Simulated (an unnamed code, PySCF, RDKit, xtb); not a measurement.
# AlBPF3: from the formula to a structure, part 2 of 2

Task: start from the formula AlBPF3, draw up candidate structures, narrow them down in stages, and characterise the one that lies lowest at 298.15 K.

xtb, the unnamed code and PySCF; isolated molecules. Earlier steps stand in the parts before.

## 11. c743a at MP2/def2-TZVPP

The input, input.yaml:

```yaml
crystal:
  periodic: [false, false, false]
  atoms:
    - {symbol: Al, position_ang: [-1.229820, -0.479595, 1.582406]}
    - {symbol: B, position_ang: [-0.342141, -2.878472, 1.779620]}
    - {symbol: F, position_ang: [0.877239, -3.244703, 1.891376]}
    - {symbol: F, position_ang: [0.408305, -0.194620, 1.690022]}
    - {symbol: F, position_ang: [-2.211632, 0.842942, 1.436864]}
    - {symbol: P, position_ang: [-2.045023, -2.584257, 1.635352]}
basis:
  gaussian:
    orbitals: def2-TZVPP
correlation:
  method: mp2
  frozen_orbitals: {Al: 5, B: 1, F: 1, P: 5}
```

Run with:

```console
$ dft run input.yaml --threads 1 --pin off --max-ram 2610MiB --events-out events.jsonl --progress --plain --runs-dir runs
```

Log:

```text
Warning: RAYON_NUM_THREADS=1 ignored (pool sized by the plan → 1); use --threads N
Functional definition: HF
  name "HF"
  exchange = exact_x
  correlation = 0
1332 factors; integrals over basis functions are off by at most 9.9e-4 eV
mean field evaluation 1: about -24650.1800 eV, gradient 4.7e1 eV
mean field evaluation 2: about -24650.4737 eV, gradient 4.7e1 eV
mean field evaluation 4: about -24654.3785 eV, gradient 2.7e0 eV
mean field evaluation 8: about -24654.4551 eV, gradient 3.2e-1 eV
mean field evaluation 16: about -24654.4562 eV, gradient 2.3e-6 eV
mean field -24654.45620381 eV, -906.0345540992 hartree, gradient 2.3e-6 eV, S^2 0.000000; 0 other end points of the search recorded, 0 dependent functions left out
14 core orbitals not correlated: weight in the atoms' cores, before any rotation towards them, 1.000 or more for the frozen orbitals, at most 0.000 for the correlated occupied ones
reference -24654.45620381 eV, -906.0345540992 hartree; 16, 16 occupied and 178, 178 virtual orbitals, 1332 factors
second order -28.58934363 eV of doubles, -0.00000000 eV of singles
Total energy: -24683.04554743 eV, -907.0851930990 hartree
```

It took 6.6 s on 1 thread of Intel Xeon Platinum 8488C (Sapphire Rapids), shared host.

## 12. Putting it together

Energies in kcal/mol from c743a; G adds the thermal terms to the CCSD(T)/def2-SVP + MP2/def2-TZVPP - MP2/def2-SVP energy.

```csv
label,SMILES,spin,PBE0-D3(BJ)/def2-SVP,HF/def2-SVP,MP2/def2-SVP,CCSD(T)/def2-SVP + MP2/def2-TZVPP - MP2/def2-SVP,G,share at equilibrium,T1
c743a,[F][B][P][Al]([F])[F] ‡,singlet,0.0,0.0,0.0,0.0,0.0,100.0 %,0.016
```

‡ marks the bonded skeleton alone, with all bonds drawn single: no Lewis structure was assigned that passes a check against the bond lengths.

Lowest found: c743a, `[F][B][P][Al]([F])[F]` ‡, a singlet of point group Cs. Bond lengths: B2–F3 1.278 Å, Al1–F4 1.666 Å, Al1–F5 1.654 Å, Al1–P6 2.258 Å, B2–P6 1.734 Å. Angles: F3–B2–P6 173.1°, F4–Al1–F5 116.9°, F4–Al1–P6 120.9°, F5–Al1–P6 122.2°, Al1–P6–B2 78.8°.

```xyz
6

Al   -1.2298   -0.4796    1.5824
B    -0.3421   -2.8785    1.7796
F     0.8772   -3.2447    1.8914
F     0.4083   -0.1946    1.6900
F    -2.2116    0.8429    1.4369
P    -2.0450   -2.5843    1.6354
```

‡ marks the bonded skeleton alone, with all bonds drawn single: no Lewis structure was assigned that passes a check against the bond lengths.

## 13. Density, orbitals and dipole (PBE0/def2-TZVPD)

Changes to input.yaml since step 11:

```diff
@@ -10,6 +10,4 @@
 basis:
-  gaussian:
-    orbitals: def2-TZVPP
-correlation:
-  method: mp2
-  frozen_orbitals: {Al: 5, B: 1, F: 1, P: 5}
+  gaussian: {orbitals: def2-TZVPD}
+hamiltonian: {xc: pbe0}
+output: {forces: true, orbitals: {seedname: orbitals}}
```

Run with:

```console
$ dft run input.yaml --threads 1 --pin off --max-ram 2610MiB --events-out events.jsonl --progress --plain --runs-dir runs
```

Log (excerpt; [...] marks lines left out):

```text
Warning: RAYON_NUM_THREADS=1 ignored (pool sized by the plan → 1); use --threads N
Functional definition: PBE0
  name "PBE0"
[...]
1342 factors; their error is unknown
[...]
mean field -24707.32869522 eV, -907.9775823205 hartree, gradient 1.3e-5 eV, S^2 0.000000; 0 other end points of the search recorded, 0 dependent functions left out
[...]
reference -24707.32874001 eV, -907.9775839665 hartree; 30, 30 occupied and 213, 213 virtual orbitals, 1342 factors
Total energy: -24707.32874001 eV, -907.9775839665 hartree
Atom 0 at    -1.229820    -0.479595     1.582406 Å, force     0.219687     0.399055    -0.005170 eV/Å
Atom 1 at    -0.342141    -2.878472     1.779620 Å, force     0.070841    -0.100733     0.010743 eV/Å
Atom 2 at     0.877239    -3.244703     1.891376 Å, force    -0.208377     0.078641    -0.019957 eV/Å
Atom 3 at     0.408305    -0.194620     1.690022 Å, force    -0.417415    -0.019303    -0.030281 eV/Å
Atom 4 at    -2.211632     0.842942     1.436864 Å, force     0.237297    -0.352403     0.036936 eV/Å
Atom 5 at    -2.045023    -2.584257     1.635352 Å, force     0.097967    -0.005257     0.007728 eV/Å
Dipole moment:     0.025417    -0.406250     0.023982 e Å
```

Run time: 15 s. Hardware: 1 thread of Intel Xeon Platinum 8488C (Sapphire Rapids), shared host; peak memory 0.69 GiB.

## 14. Frequencies after a tight-binding relaxation (GFN2-xTB)

The input, start.xyz:

```xyz
6
c743a
Al    -1.229820    -0.479595     1.582406
B     -0.342141    -2.878472     1.779620
F      0.877239    -3.244703     1.891376
F      0.408305    -0.194620     1.690022
F     -2.211632     0.842942     1.436864
P     -2.045023    -2.584257     1.635352
```

Run with:

```console
$ xtb start.xyz --gfn 2 --ohess tight
```

Log (excerpt; [...] marks lines left out):

```text
* xtb version 6.7.1
[...]
          :  # basis functions                  36          :
[...]
          :  # electrons                        32          :
[...]
          :  Hamiltonian                  GFN2-xTB          :
[...]
          :  net charge                          0          :
          :  unpaired electrons                  0          :
[...]
   *** convergence criteria satisfied after 14 iterations ***
[...]
   *** GEOMETRY OPTIMIZATION CONVERGED AFTER 10 ITERATIONS ***
[...]
   *** convergence criteria satisfied after 3 iterations ***
[...]
         ::                     SUMMARY                     ::
         :::::::::::::::::::::::::::::::::::::::::::::::::::::
         :: total energy             -19.215619234492 Eh    ::
         :: gradient norm              0.000108411205 Eh/a0 ::
         :: HOMO-LUMO gap              3.236958620228 eV    ::
         ::.................................................::
         :: SCC energy               -19.301683923491 Eh    ::
         :: -> isotropic ES            0.082669300142 Eh    ::
         :: -> anisotropic ES          0.000908988792 Eh    ::
         :: -> anisotropic XC         -0.005358800948 Eh    ::
         :: -> dispersion             -0.003740974764 Eh    ::
         :: repulsion energy           0.086064688999 Eh    ::
         :: add. restraining           0.000000000000 Eh    ::
         :: total charge               0.000000000000 e     ::
         :::::::::::::::::::::::::::::::::::::::::::::::::::::
[...]
        16        2.0000           -0.3980661             -10.8319 (HOMO)
        17                         -0.2791101              -7.5950 (LUMO)
[...]
     #   Z          covCN         q      C6AA      α(0)
     1  13 Al       2.729     0.428    92.270    19.590
     2   5 B        2.174     0.336    30.942    11.464
     3   9 F        0.723    -0.184    11.081     3.931
     4   9 F        0.672    -0.267    11.966     4.084
     5   9 F        0.672    -0.263    11.929     4.077
     6  15 P        1.851    -0.049   181.946    25.481
[...]
          | TOTAL ENERGY              -19.215619234489 Eh   |
          | TOTAL ENTHALPY            -19.194428958600 Eh   |
          | TOTAL FREE ENERGY         -19.236551311914 Eh   |
          | GRADIENT NORM               0.000108349201 Eh/α |
[...]
```

## 15. Electronic excitations (TD-CAM-B3LYP/def2-SVPD)

An in-house driver calls PySCF's response routines at TD-CAM-B3LYP/def2-SVPD; it has no typed input.

Log:

```text
coarse grid: 7592 points
cycle   1  E = -907.6274250221  dE =  5.301e-01  |g| = 8.608e-01  |ddm| = 3.097e+00
cycle   2  E = -907.5187832843  dE =  1.086e-01  |g| = 1.250e+00  |ddm| = 1.541e+00
cycle   3  E = -907.7739120345  dE = -2.551e-01  |g| = 4.584e-02  |ddm| = 8.137e-01
cycle   4  E = -907.7743622178  dE = -4.502e-04  |g| = 3.184e-02  |ddm| = 1.238e-01
cycle   5  E = -907.7746902908  dE = -3.281e-04  |g| = 8.502e-03  |ddm| = 5.116e-02
cycle   6  E = -907.7747191368  dE = -2.885e-05  |g| = 1.677e-03  |ddm| = 1.896e-02
cycle   7  E = -907.7747212315  dE = -2.095e-06  |g| = 9.668e-04  |ddm| = 5.153e-03
final grid: 69840 points
cycle   8  E = -907.8853664885  dE = -2.778e-05  |g| = 2.990e-03  |ddm| = 2.843e-02
cycle   9  E = -907.8853659647  dE =  5.238e-07  |g| = 3.641e-03  |ddm| = 5.396e-03
cycle  10  E = -907.8853682064  dE = -2.242e-06  |g| = 2.655e-04  |ddm| = 2.616e-03
cycle  11  E = -907.8853682222  dE = -1.577e-08  |g| = 1.083e-04  |ddm| = 3.810e-04
cycle  12  E = -907.8853682261  dE = -3.938e-09  |g| = 2.512e-05  |ddm| = 2.008e-04
cycle  13  E = -907.8853682264  dE = -3.297e-10  |g| = 1.064e-05  |ddm| = 5.135e-05
converged SCF energy = -907.8853682264

Static polarisability (au): isotropic 61.443, principal 49.828 65.010 69.491

Singlet excitations
state   eV       nm        f      main configurations
  1   4.0729    304.4   0.00000   H->L 0.66, H->L+1 0.33
  2   5.1543    240.5   0.06365   H->L+1 0.63, H->L 0.32
  3   5.3475    231.9   0.01701   H->L+2 0.60, H-1->L 0.25, H-1->L+1 0.10
  4   6.1685    201.0   0.01097   H->L+3 0.69, H-1->L+1 0.15, H->L+2 0.09
  5   6.5014    190.7   0.00000   H-1->L+2 0.90
  6   6.5809    188.4   0.01198   H->L+4 0.65, H->L+5 0.25
  7   6.8189    181.8   0.17531   H-1->L 0.46, H-1->L+1 0.28, H-2->L 0.11
  8   7.2763    170.4   0.30811   H-1->L+1 0.23, H-1->L 0.23, H->L+2 0.20

Triplet excitations (Tamm-Dancoff, eV): 3.7494 4.1562 4.7823
```

The roots found:

| excited state | energy (eV) | strength |
| --- | --- | --- |
| 1 | 4.073 | 0.0000 |
| 2 | 5.154 | 0.0636 |
| 3 | 5.348 | 0.0170 |
| 4 | 6.168 | 0.0110 |
| 5 | 6.501 | 0.0000 |
| 6 | 6.581 | 0.0120 |
| 7 | 6.819 | 0.1753 |
| 8 | 7.276 | 0.3081 |

## 16. NMR shieldings (GIAO PBE0/pcSseg-1)

An in-house driver calls PySCF's response routines at GIAO PBE0/pcSseg-1; it has no typed input.

Log:

```text
coarse grid: 7592 points
cycle   1  E = -907.5724145368  dE =  5.590e-01  |g| = 8.947e-01  |ddm| = 2.564e+00
cycle   2  E = -907.3547117968  dE =  2.177e-01  |g| = 1.504e+00  |ddm| = 1.387e+00
cycle   3  E = -907.7061724737  dE = -3.515e-01  |g| = 5.273e-02  |ddm| = 8.828e-01
cycle   4  E = -907.7066717821  dE = -4.993e-04  |g| = 3.555e-02  |ddm| = 9.941e-02
cycle   5  E = -907.7069792688  dE = -3.075e-04  |g| = 1.017e-02  |ddm| = 5.010e-02
cycle   6  E = -907.7070090021  dE = -2.973e-05  |g| = 4.279e-03  |ddm| = 1.851e-02
cycle   7  E = -907.7070151619  dE = -6.160e-06  |g| = 1.026e-03  |ddm| = 5.514e-03
final grid: 69840 points
cycle   8  E = -907.7581059646  dE = -5.015e-05  |g| = 4.181e-03  |ddm| = 1.681e-02
cycle   9  E = -907.7580949181  dE =  1.105e-05  |g| = 7.027e-03  |ddm| = 1.288e-02
cycle  10  E = -907.7581111372  dE = -1.622e-05  |g| = 5.194e-04  |ddm| = 9.108e-03
cycle  11  E = -907.7581111899  dE = -5.274e-08  |g| = 2.719e-04  |ddm| = 5.774e-04
cycle  12  E = -907.7581111997  dE = -9.779e-09  |g| = 6.459e-05  |ddm| = 1.611e-04
cycle  13  E = -907.7581112004  dE = -6.780e-10  |g| = 9.557e-06  |ddm| = 4.974e-05
converged SCF energy = -907.7581112004

GIAO shielding tensors (ppm)
atom      isotropic    diamagn.    paramagn.     s11        s22        s33       span
  0 Al     442.726     796.169    -353.443    379.330    398.442    550.406    171.076
  1 B       65.723     203.868    -138.145     -6.051     -5.580    208.801    214.851
  2 F      245.893     467.010    -221.118    104.418    180.498    452.763    348.345
  3 F      302.147     472.580    -170.434    221.662    238.099    446.678    225.016
  4 F      317.225     469.696    -152.471    236.685    280.834    434.156    197.470
  5 P      771.940     968.417    -196.477    677.171    742.719    895.928    218.757
```

Isotropic shieldings (absolute, not shifts):

```csv
atoms,shielding (ppm)
Al1,442.7
B2,65.7
F3,245.9
F4,302.1
F5,317.2
P6,771.9
```

## 17. The cation at the same geometry (PBE0/def2-TZVPD)

Changes to input.yaml since step 13:

```diff
@@ -10,4 +10,9 @@
 basis:
-  gaussian: {orbitals: def2-TZVPD}
-hamiltonian: {xc: pbe0}
-output: {forces: true, orbitals: {seedname: orbitals}}
+  gaussian:
+    orbitals: def2-TZVPD
+hamiltonian:
+  xc: pbe0
+total_charge: 1
+magnetization:
+  spin_polarized: true
+  initial_magnetization: 1
```

Run with:

```console
$ dft run input.yaml --threads 1 --pin off --max-ram 2610MiB --events-out events.jsonl --progress --plain --runs-dir runs
```

Log:

```text
Warning: RAYON_NUM_THREADS=1 ignored (pool sized by the plan → 1); use --threads N
Functional definition: PBE0
  name "PBE0"
  parameter a = 0.25
  parameter kappa = 0.804
  parameter beta = 0.06672455060314922
  exchange = (1 - a)*pbe_x(kappa = kappa, mu = beta*pi^2/3) + a*exact_x
  correlation = pbe_c(beta = beta)
1342 factors; their error is unknown
mean field evaluation 1: about -24683.2765 eV, gradient 6.9e1 eV
mean field evaluation 2: about -24579.9943 eV, gradient 1.8e2 eV
mean field evaluation 4: about -24696.9721 eV, gradient 1.3e1 eV
mean field evaluation 8: about -24697.4234 eV, gradient 1.2e-1 eV
mean field evaluation 16: about -24697.4914 eV, gradient 1.1e-3 eV
mean field -24697.49139857 eV, -907.6160683365 hartree, gradient 8.5e-6 eV, S^2 0.754684; 2 other end points of the search recorded, 0 dependent functions left out
reference -24697.49144265 eV, -907.6160699566 hartree; 30, 29 occupied and 213, 214 virtual orbitals, 1342 factors
Total energy: -24697.49144265 eV, -907.6160699566 hartree
```

It took 21 s on 1 thread of Intel Xeon Platinum 8488C (Sapphire Rapids), shared host; peak memory 0.82 GiB.

Difference from the parent: 9.84 eV.

## 18. The anion at the same geometry (PBE0/def2-TZVPD)

The input, input.yaml:

```yaml
crystal:
  periodic: [false, false, false]
  atoms:
    - symbol: Al
      position_ang: [-1.229820, -0.479595, 1.582406]
    - symbol: B
      position_ang: [-0.342141, -2.878472, 1.779620]
    - symbol: F
      position_ang: [0.877239, -3.244703, 1.891376]
    - symbol: F
      position_ang: [0.408305, -0.194620, 1.690022]
    - symbol: F
      position_ang: [-2.211632, 0.842942, 1.436864]
    - symbol: P
      position_ang: [-2.045023, -2.584257, 1.635352]
basis:
  gaussian: {orbitals: def2-TZVPD}
total_charge: -1
hamiltonian: {xc: pbe0}
magnetization: {spin_polarized: true, initial_magnetization: 1}
scf: {lower_state_search: "off"}
```

Run with:

```console
$ dft run input.yaml --threads 1 --pin off --max-ram 2610MiB --events-out events.jsonl --progress --plain --runs-dir runs
```

Log (excerpt; [...] marks lines left out):

```text
Warning: RAYON_NUM_THREADS=1 ignored (pool sized by the plan → 1); use --threads N
Functional definition: PBE0
  name "PBE0"
[...]
1342 factors; their error is unknown
[...]
mean field -24707.45440647 eV, -907.9822021235 hartree, gradient 3.8e-6 eV, S^2 0.755373; 0 other end points of the search recorded, 0 dependent functions left out
reference -24707.45444552 eV, -907.9822035587 hartree; 31, 30 occupied and 212, 213 virtual orbitals, 1342 factors
Total energy: -24707.45444552 eV, -907.9822035587 hartree
Checks for a lower state left out: stability, starts, cluster_reference, orbital_swaps, neighbouring_geometries, increment
```

Wall time 19 s (1 thread of Intel Xeon Platinum 8488C (Sapphire Rapids), shared host); peak memory 0.73 GiB.

Parent less the species with the added electron: 0.13 eV.

## 19. The triplet at the same geometry (PBE0/def2-TZVPD)

The input, input.yaml:

```yaml
crystal:
  periodic: [false, false, false]
  atoms:
    - {symbol: Al, position_ang: [-1.229820, -0.479595, 1.582406]}
    - {symbol: B, position_ang: [-0.342141, -2.878472, 1.779620]}
    - {symbol: F, position_ang: [0.877239, -3.244703, 1.891376]}
    - {symbol: F, position_ang: [0.408305, -0.194620, 1.690022]}
    - {symbol: F, position_ang: [-2.211632, 0.842942, 1.436864]}
    - {symbol: P, position_ang: [-2.045023, -2.584257, 1.635352]}
basis:
  gaussian: {orbitals: def2-TZVPD}
magnetization: {spin_polarized: true, initial_magnetization: 2}
hamiltonian: {xc: {name: PBE0}}
```

Run with:

```console
$ dft run input.yaml --threads 1 --pin off --max-ram 2610MiB --events-out events.jsonl --progress --plain --runs-dir runs
```

Log:

```text
Warning: RAYON_NUM_THREADS=1 ignored (pool sized by the plan → 1); use --threads N
Functional definition: PBE0
  name "PBE0"
  parameter a = 0.25
  parameter kappa = 0.804
  parameter beta = 0.06672455060314922
  exchange = (1 - a)*pbe_x(kappa = kappa, mu = beta*pi^2/3) + a*exact_x
  correlation = pbe_c(beta = beta)
1342 factors; their error is unknown
mean field evaluation 1: about -24698.1149 eV, gradient 4.2e1 eV
mean field evaluation 2: about -24687.7333 eV, gradient 7.3e1 eV
mean field evaluation 4: about -24703.4659 eV, gradient 2.3e0 eV
mean field evaluation 8: about -24703.4915 eV, gradient 1.5e-1 eV
mean field evaluation 16: about -24703.5582 eV, gradient 1.8e-3 eV
mean field evaluation 32: about -24703.5582 eV, gradient 1.1e-5 eV
mean field -24703.55821478 eV, -907.8390197198 hartree, gradient 6.5e-6 eV, S^2 2.008780; 6 other end points of the search recorded, 0 dependent functions left out
reference -24703.55826345 eV, -907.8390215085 hartree; 31, 29 occupied and 212, 214 virtual orbitals, 1342 factors
Total energy: -24703.55826345 eV, -907.8390215085 hartree
```

Wall time 58 s (1 thread of Intel Xeon Platinum 8488C (Sapphire Rapids), shared host); peak memory 1.2 GiB.

It lies 3.77 eV above the singlet.

## 20. Outcome

The summary covers parts 1 to 2.

| quantity | value |
| --- | --- |
| lowest structure found | [F][B][P][Al]([F])[F] ‡, singlet, Cs |
| funnel | 53 starts, 25 minima at GFN2-xTB, 6 screening runs, 1 rescued, 3 relaxed, 1 ranked |
| harmonic wavenumbers, lowest and highest (PBE0-D3(BJ)/def2-SVP) | 39 and 1603 cm⁻¹ |
| rotational constants, same geometry | 0.1181, 0.05451, 0.0373 cm⁻¹ |
| dipole moment (PBE0/def2-TZVPD) | 1.96 D |
| HOMO energy (PBE0/def2-TZVPD) | -7.69 eV |
| LUMO energy (PBE0/def2-TZVPD) | -1.74 eV |
| HOMO–LUMO gap (PBE0/def2-TZVPD) | 5.95 eV |
| lowest excitation (TD-CAM-B3LYP/def2-SVPD) | 4.07 eV (f = 0.000) |
| strongest of the states computed, same level | 7.28 eV (f = 0.308) |
| lowest triplet excitation, same level, Tamm-Dancoff | 3.75 eV |
| vertical ionisation energy | 9.84 eV |
| vertical electron affinity | 0.13 eV |
| vertical triplet less singlet | +3.77 eV |

What this shows: The search ends on `[F][B][P][Al]([F])[F]` ‡. Only this structure reached the final ranking, so no rival was compared at the last level. 2 minima inside the window were never screened. Lowest found is not proven lowest: the search is finite, and each finalist counts with one conformer. Patterns outside the rules of the enumeration were met only by chance.

‡ marks the bonded skeleton alone, with all bonds drawn single: no Lewis structure was assigned that passes a check against the bond lengths.
